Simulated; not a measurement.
# H₅O₂PSi, SMILES O[SiH2]OP: a rigid scan of one bond angle

With the DFT code, driven from Python.

Notebook, run cell by cell (the value of a cell's last expression is shown):

In [1]:
```python
import dft as az
from ase import Atoms
```

In [2]:
```python
BASIS_SET = "cc-pVDZ"
XC = "pbe0"
VDW = "d4"
FORCE_TOL = 0.02
```

In [3]:
```python
atoms = Atoms(["O", "Si", "O", "P", "H", "H", "H", "H", "H"], positions=[
    [0.1877, 1.2547, -1.8921],
    [0.5563, 0.6566, -0.4349],
    [-0.756, -0.2259, 0.1236],
    [-0.3389, -0.9182, 1.5601],
    [-0.8013, 1.2129, -2.1323],
    [0.8821, 1.7943, 0.4819],
    [1.7791, -0.2002, -0.6194],
    [0.2478, -2.0946, 1.0849],
    [-1.6683, -1.5259, 1.811],
])
```

In [4]:
```python
first = (
    az.Crystal.molecule_from_ase(atoms).calculation()
    .basis(gaussian=BASIS_SET)
    .functional(XC, dispersion=VDW)
    .relax(force_tolerance=FORCE_TOL, max_steps=80)
)
atoms.positions = first.run().report["positions_ang"]
```

In [5]:
```python
rows = []
for angle in [85, 95, 105, 115, 125, 140, 160]:
    bent = atoms.copy()
    bent.set_angle(1, 0, 4, angle, indices=[4])
    model = az.Crystal.molecule_from_ase(bent).calculation()
    model = model.basis(gaussian=BASIS_SET)
    model = model.functional(XC, dispersion=VDW)
    rows.append((angle, model.run().report["free_energy_ev"]))
floor = min(e for _, e in rows)
for angle, e in rows:
    print(f"angle Si1-O0-H4 = {angle:3d} deg   {1000 * (e - floor):9.1f} meV")
```
```text
angle Si1-O0-H4 =  85 deg       442.9 meV
angle Si1-O0-H4 =  95 deg       177.9 meV
angle Si1-O0-H4 = 105 deg        40.3 meV
angle Si1-O0-H4 = 115 deg         0.0 meV
angle Si1-O0-H4 = 125 deg        30.9 meV
angle Si1-O0-H4 = 140 deg       157.0 meV
angle Si1-O0-H4 = 160 deg       354.6 meV
```

The scan is rigid, and the energies are electronic, in a modest basis. The zero is the lowest point of the grid, which needn't be the minimum. Finished in 4.6 min on 1 thread of Arm Neoverse N1 (shared host), peak memory 0.26 GiB.

(Lines on the test bed's own set-up are left out of the output.)
